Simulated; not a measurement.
Task: a rigid scan of one bond angle of CH5NSTe, SMILES NC(S)[TeH], with the program's Python interface. Give the script and its output.

```xyz
9

N     0.3699    0.9934   -0.8668
C     0.4862   -0.0027    0.1299
S     0.4905   -1.6306   -0.6838
Te   -1.0390    0.0808    1.5632
H    -0.6233    0.9229   -1.3265
H     0.3322    1.9799   -0.3943
H     1.4800    0.1589    0.6655
H     0.8624   -2.2802    0.5273
H    -2.2704   -0.2687    0.3685
```

`run_bend.py`
```python
# -*- coding: utf-8 -*-
'''Energy of CH5NSTe against one bond angle.'''

import dft as az
from ase import Atoms


def main():
    atoms = Atoms(['N', 'C', 'S', 'Te', 'H', 'H', 'H', 'H', 'H'], positions=[
        [0.3699, 0.9934, -0.8668],
        [0.4862, -0.0027, 0.1299],
        [0.4905, -1.6306, -0.6838],
        [-1.039, 0.0808, 1.5632],
        [-0.6233, 0.9229, -1.3265],
        [0.3322, 1.9799, -0.3943],
        [1.48, 0.1589, 0.6655],
        [0.8624, -2.2802, 0.5273],
        [-2.2704, -0.2687, 0.3685],
    ])

    # relax first, so that the scan starts from a minimum
    first = (
        az.Crystal.molecule_from_ase(atoms).calculation()
        .basis(gaussian='def2-SVP')
        .functional('pbe0')
        .relax(force_tolerance=0.02, max_steps=80)
    )
    atoms.positions = first.run(threads=1, backend='cpu').report['positions_ang']

    rows = []
    for angle in [90, 100, 110, 120, 135, 150, 165, 179]:
        bent = atoms.copy()
        bent.set_angle(1, 2, 7, angle, indices=[7])
        setup = (
            az.Crystal.molecule_from_ase(bent).calculation()
            .basis(gaussian='def2-SVP')
            .correlation('MP2')
        )
        rows.append((angle, setup.run(threads=1, backend='cpu').report['free_energy_ev']))
    floor = min(e for _, e in rows)
    for angle, e in rows:
        print(f'angle C1-S2-H7 = {angle:3d} deg   {1000 * (e - floor):9.1f} meV')


if __name__ == '__main__':
    main()
```

Running `python run_bend.py` prints:
```text
angle C1-S2-H7 =  90 deg        27.0 meV
angle C1-S2-H7 = 100 deg         0.0 meV
angle C1-S2-H7 = 110 deg       136.0 meV
angle C1-S2-H7 = 120 deg       417.0 meV
angle C1-S2-H7 = 135 deg      1069.6 meV
angle C1-S2-H7 = 150 deg      1923.9 meV
angle C1-S2-H7 = 165 deg      2807.6 meV
angle C1-S2-H7 = 179 deg      3304.9 meV
```

Notes:
- The scan is rigid, and the energies are electronic, in a modest basis. The zero is the lowest point of the grid, which needn't be the minimum.
- def2 sets replace the cores of elements past krypton by effective core potentials.
- The start is relaxed with a density functional and scanned with the wavefunction method, so it isn't exactly that method's minimum.
- Hardware and time: 92 s on 1 thread of Arm Neoverse V1, on a shared host, peak memory 0.3 GiB.
